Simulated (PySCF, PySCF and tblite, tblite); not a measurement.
# C7H8FNO: a path driven as rotation about a bond, and NMR exchange

How fast is rotation about a bond in C7H8FNO (`O=CNC1=CCC(F)=CC1`), and when do the exchanging lines merge?

Programs: PySCF 2.14.0 with density-fitted response routines of our own, and tblite 0.8.0. All values are computed, except where a source is named. Atoms count from 0 throughout.

## 1. The starting structure

18 atoms, charge 0, multiplicity 1; geometry from: force field or distance geometry start.

Bonds of the start (Å): C1–H10 1.10, C1–N2 1.36, C3–C4 1.34, C3–C9 1.53, C4–C5 1.51, C4–H12 1.09, C5–C6 1.49, C5–H13 1.09, C5–H14 1.09, C6–C8 1.35, C6–F7 1.35, C8–C9 1.49, C8–H15 1.09, C9–H16 1.10, C9–H17 1.09, N2–C3 1.39, N2–H11 1.01, O0–C1 1.23.

## 2. GFN2-xTB relaxation, start minimum

What the job is given:

```
{"job": {"xc": "GFN2-xTB", "basis": "xTB", "kind": "relax"}, "charge": 0, "multiplicity": 1}
O      2.991700    -1.320200     0.336300
C      2.961500    -0.177600    -0.124500
N      1.883100     0.613600    -0.371300
C      0.542400     0.307600    -0.184800
C     -0.391600     1.216200    -0.484500
C     -1.875300     0.997500    -0.327000
C     -2.223400    -0.343900     0.227700
F     -3.522800    -0.639700     0.424900
C     -1.306500    -1.276000     0.552600
C      0.163700    -1.063300     0.391900
H      3.899000     0.340700    -0.376300
H      2.075600     1.531800    -0.750200
H     -0.113900     2.188200    -0.883700
H     -2.264700     1.771200     0.338500
H     -2.360800     1.126400    -1.296500
H     -1.641900    -2.226400     0.962400
H      0.544100    -1.844800    -0.275200
H      0.631000    -1.195000     1.372500
```

The run is started by

```sh
OMP_NUM_THREADS=1 python ens_run.py task.json out
```

This one command runs the whole study; its stages follow in the order run.

What it wrote:

```text
step      E/eV     max force
  0    -837.00826    2.230
  1    -837.04886    2.436
  2    -837.10807    0.417
  3    -837.11802    0.333
  4    -837.13435    0.312
  5    -837.13908    0.185
  6    -837.14305    0.172
  7    -837.14708    0.149
  8    -837.14875    0.115
  9    -837.14940    0.084
 10    -837.14967    0.057
 11    -837.14987    0.033
 12    -837.15005    0.028
 13    -837.15013    0.024
 14    -837.15019    0.014
 15    -837.15022    0.011
 16    -837.15024    0.009
 17    -837.15025    0.008
 18    -837.15026    0.009
 19    -837.15027    0.007
 20    -837.15027    0.005
 21    -837.15027    0.004
 22    -837.15028    0.004
 23    -837.15028    0.005
 24    -837.15028    0.005
 25    -837.15028    0.004
 26    -837.15028    0.003
```

Gain 0.142 eV; displacement 0.03 Å root mean square.

## 3. Relaxed scan, rotation

What the job is given:

```
{"job": {"xc": "GFN2-xTB", "basis": "xTB", "coordinate": [["t", [4, 3, 2, 1], 0.25], ["t", [4, 3, 2, 11], 0.25], ["t", [9, 3, 2, 1], 0.25], ["t", [9, 3, 2, 11], 0.25]], "kind": "drive"}, "charge": 0, "multiplicity": 1}
O      2.966139    -1.309580     0.331222
C      2.951140    -0.191483    -0.112598
N      1.868237     0.584965    -0.360995
C      0.509061     0.288106    -0.168009
C     -0.404963     1.203402    -0.482544
C     -1.878494     1.007375    -0.324865
C     -2.179949    -0.342588     0.230800
F     -3.506548    -0.578029     0.397556
C     -1.295051    -1.266202     0.551275
C      0.175783    -1.062221     0.388285
H      3.880541     0.349038    -0.379486
H      2.040145     1.507101    -0.737665
H     -0.101166     2.162505    -0.881001
H     -2.296212     1.776572     0.336924
H     -2.383624     1.125607    -1.291831
H     -1.616811    -2.216326     0.948680
H      0.586394    -1.838314    -0.265716
H      0.676619    -1.193611     1.352901
```

What it wrote:

```text
point  coordinate     E/eV
  0    -75.100     -837.13950
  1    -60.300     -837.11157
  2    -45.500     -837.06438
  3    -30.500     -837.00585
  4    -15.300     -836.95563
  5      0.000     -836.93562
  6     15.400     -836.95270
  7     30.500     -836.99555
  8     45.400     -837.04583
  9     60.300     -837.08504
 10     75.200     -837.10862
 11     90.000     -837.11605
```

The highest point is number 5, 4.7 kcal/mol above the first.

## 4. Nudged elastic band, leg 1

Changed since step 3:

```diff
@@ -1,2 +1,2 @@
-{"job": {"xc": "GFN2-xTB", "basis": "xTB", "coordinate": [["t", [4, 3, 2, 1], 0.25], ["t", [4, 3, 2, 11], 0.25], ["t", [9, 3, 2, 1], 0.25], ["t", [9, 3, 2, 11], 0.25]], "kind": "drive"}, "charge": 0, "multiplicity": 1}
+{"job": {"xc": "GFN2-xTB", "basis": "xTB", "kind": "neb"}, "charge": 0, "multiplicity": 1}
 O      2.966139    -1.309580     0.331222
```

What it wrote:

```text
image   E - E0 / eV
  0       0.0000
  1       0.0386
  2       0.1521
  3       0.2146
  4       0.1346
  5       0.0492
  6       0.0284
```

The highest point is number 3, 4.9 kcal/mol above the first.

## 5. Saddle search, leg 1

What the job is given:

```
{"job": {"xc": "GFN2-xTB", "basis": "xTB", "kind": "saddle"}, "charge": 0, "multiplicity": 1}
O      2.445694    -0.613280    -1.742317
C      2.778822     0.042449    -0.790894
N      1.945762     0.540493     0.147382
C      0.541324     0.278435     0.136600
C     -0.293208     1.069170    -0.519040
C     -1.769951     0.846720    -0.576354
C     -2.161295    -0.370467     0.192372
F     -3.496119    -0.610043     0.184752
C     -1.347686    -1.179723     0.843456
C      0.129343    -0.958896     0.880687
H      3.831387     0.323726    -0.590492
H      2.327295     0.998850     0.960684
H      0.083538     1.925814    -1.059146
H     -2.298940     1.719373    -0.173519
H     -2.095045     0.741390    -1.618099
H     -1.734085    -2.040148     1.368245
H      0.644966    -1.817373     0.433686
H      0.468199    -0.896490     1.921997
```

What it wrote:

```text
step      E/eV     max force
  0    -836.93565   0.0519
  1    -836.93693   0.1296
  2    -836.93636   0.0246
  3    -836.93716   0.0490
  4    -836.93665   0.0170
  5    -836.93709   0.0309
  6    -836.93740   0.0052
  7    -836.93760   0.0162
  8    -836.93763   0.0037
lowest wavenumbers (cm-1): -76.2 41.3 115.7 169.9 227.3 273.4
```

Point group C1; 1 imaginary mode, 76i cm⁻¹, carried by O0, C9, H11. Steps downhill from it reached both ends.

## 6. Saddle search, other pyramid

What the job is given:

```
{"job": {"xc": "GFN2-xTB", "basis": "xTB", "kind": "saddle"}, "charge": 0, "multiplicity": 1}
O      1.912672     1.797078     2.057406
C      2.500891     1.297197     1.135627
N      1.942249     0.539713     0.168313
C      0.540898     0.263002     0.134636
C     -0.292044     1.066147    -0.507916
C     -1.764234     0.827734    -0.599528
C     -2.168614    -0.347595     0.225628
F     -3.510866    -0.533019     0.285632
C     -1.357508    -1.165748     0.868828
C      0.127467    -1.001150     0.831955
H      3.592118     1.410648     0.983906
H      2.511429     0.191478    -0.587684
H      0.082777     1.947541    -1.008335
H     -2.314630     1.715396    -0.266361
H     -2.049870     0.658464    -1.644850
H     -1.753653    -1.991793     1.439475
H      0.583174    -1.851109     0.309337
H      0.528136    -1.009833     1.852472
```

What it wrote:

```text
step      E/eV     max force
  0    -836.92243   0.1330
  1    -836.93206   0.1026
  2    -836.93466   0.0946
  3    -836.93616   0.0832
  4    -836.93670   0.1231
  5    -836.93685   0.0873
  6    -836.93762   0.0112
  7    -836.93764   0.0022
lowest wavenumbers (cm-1): -76.4 40.3 115.4 169.9 226.9 273.0
```

Point group C1; 1 imaginary mode, 76i cm⁻¹, carried by O0, C9, H11. Steps downhill from it reached both ends.

## 7. Shieldings, start: PBE0/pcSseg-1

What the job is given:

```
{"job": {"kind": "nmr", "xc": "PBE0", "basis": "pcSseg-1", "pop": false}, "charge": 0, "multiplicity": 1}
O      2.966139    -1.309580     0.331222
C      2.951140    -0.191483    -0.112598
N      1.868237     0.584965    -0.360995
C      0.509061     0.288106    -0.168009
C     -0.404963     1.203402    -0.482544
C     -1.878494     1.007375    -0.324865
C     -2.179949    -0.342588     0.230800
F     -3.506548    -0.578029     0.397556
C     -1.295051    -1.266202     0.551275
C      0.175783    -1.062221     0.388285
H      3.880541     0.349038    -0.379486
H      2.040145     1.507101    -0.737665
H     -0.101166     2.162505    -0.881001
H     -2.296212     1.776572     0.336924
H     -2.383624     1.125607    -1.291831
H     -1.616811    -2.216326     0.948680
H      0.586394    -1.838314    -0.265716
H      0.676619    -1.193611     1.352901
```

What it wrote:

```text
coarse grid: 15800 points
cycle   1  E = -500.4980440015  dE =  1.885e+00  |g| = 9.367e-01  |ddm| = 4.113e+00
cycle   2  E = -499.9076764315  dE =  5.904e-01  |g| = 1.950e+00  |ddm| = 2.700e+00
cycle   3  E = -500.6608112980  dE = -7.531e-01  |g| = 2.476e-01  |ddm| = 2.121e+00
cycle   4  E = -500.6713638325  dE = -1.055e-02  |g| = 1.048e-01  |ddm| = 2.674e-01
cycle   5  E = -500.6732710435  dE = -1.907e-03  |g| = 2.432e-02  |ddm| = 8.126e-02
cycle   6  E = -500.6734028776  dE = -1.318e-04  |g| = 7.476e-03  |ddm| = 2.626e-02
cycle   7  E = -500.6734138294  dE = -1.095e-05  |g| = 2.612e-03  |ddm| = 7.269e-03
cycle   8  E = -500.6734153069  dE = -1.477e-06  |g| = 7.259e-04  |ddm| = 2.606e-03
final grid: 155240 points
cycle   9  E = -500.7488349814  dE = -3.716e-05  |g| = 1.296e-02  |ddm| = 4.111e-02
cycle  10  E = -500.7487572160  dE =  7.777e-05  |g| = 2.406e-02  |ddm| = 2.924e-02
cycle  11  E = -500.7488685389  dE = -1.113e-04  |g| = 2.682e-03  |ddm| = 2.000e-02
cycle  12  E = -500.7488700576  dE = -1.519e-06  |g| = 4.999e-04  |ddm| = 2.537e-03
cycle  13  E = -500.7488700935  dE = -3.589e-08  |g| = 1.940e-04  |ddm| = 5.467e-04
cycle  14  E = -500.7488700994  dE = -5.944e-09  |g| = 3.532e-05  |ddm| = 1.687e-04
cycle  15  E = -500.7488700996  dE = -2.135e-10  |g| = 1.808e-05  |ddm| = 4.189e-05
converged SCF energy = -500.7488700996

GIAO shielding tensors (ppm)
atom      isotropic    diamagn.    paramagn.     s11        s22        s33       span
  0 O     -102.777     403.221    -505.997   -435.041   -211.293    338.004    773.045
  1 C       28.168     240.895    -212.727    -70.566     64.869     90.200    160.766
  2 N       99.055     331.532    -232.477    -14.112    131.448    179.830    193.941
  3 C       44.872     257.559    -212.688    -64.358     61.251    137.722    202.080
  4 C       82.459     258.918    -176.459     -2.301    104.578    145.101    147.402
  5 C      156.871     249.682     -92.811    145.587    156.638    168.388     22.801
  6 C       20.776     254.933    -234.156    -75.989     68.097     70.221    146.211
  7 F      281.753     476.785    -195.032    185.551    303.921    355.786    170.234
  8 C       80.748     257.104    -176.356    -15.129    100.281    157.091    172.220
  9 C      154.530     247.637     -93.106    146.577    156.658    160.357     13.779
 10 H       23.638      23.930      -0.292     19.236     23.938     27.739      8.503
 11 H       25.891      35.375      -9.485     22.173     27.341     28.157      5.984
 12 H       26.904      34.048      -7.144     23.863     27.050     29.798      5.935
 13 H       28.576      28.354       0.222     24.498     26.995     34.233      9.735
 14 H       28.574      28.284       0.290     24.498     26.990     34.233      9.735
 15 H       26.207      29.505      -3.299     23.446     26.404     28.769      5.323
 16 H       27.742      30.974      -3.232     22.317     27.807     33.102     10.785
 17 H       27.745      31.048      -3.303     22.320     27.812     33.102     10.781
```

Wall time 65 s (1 thread of Arm Neoverse N1, shared host); peak memory 0.95 GiB.

This run: HOMO -6.61 eV, LUMO -0.33 eV; dipole 3.81 D.

(Continued in part 2 of 2.)
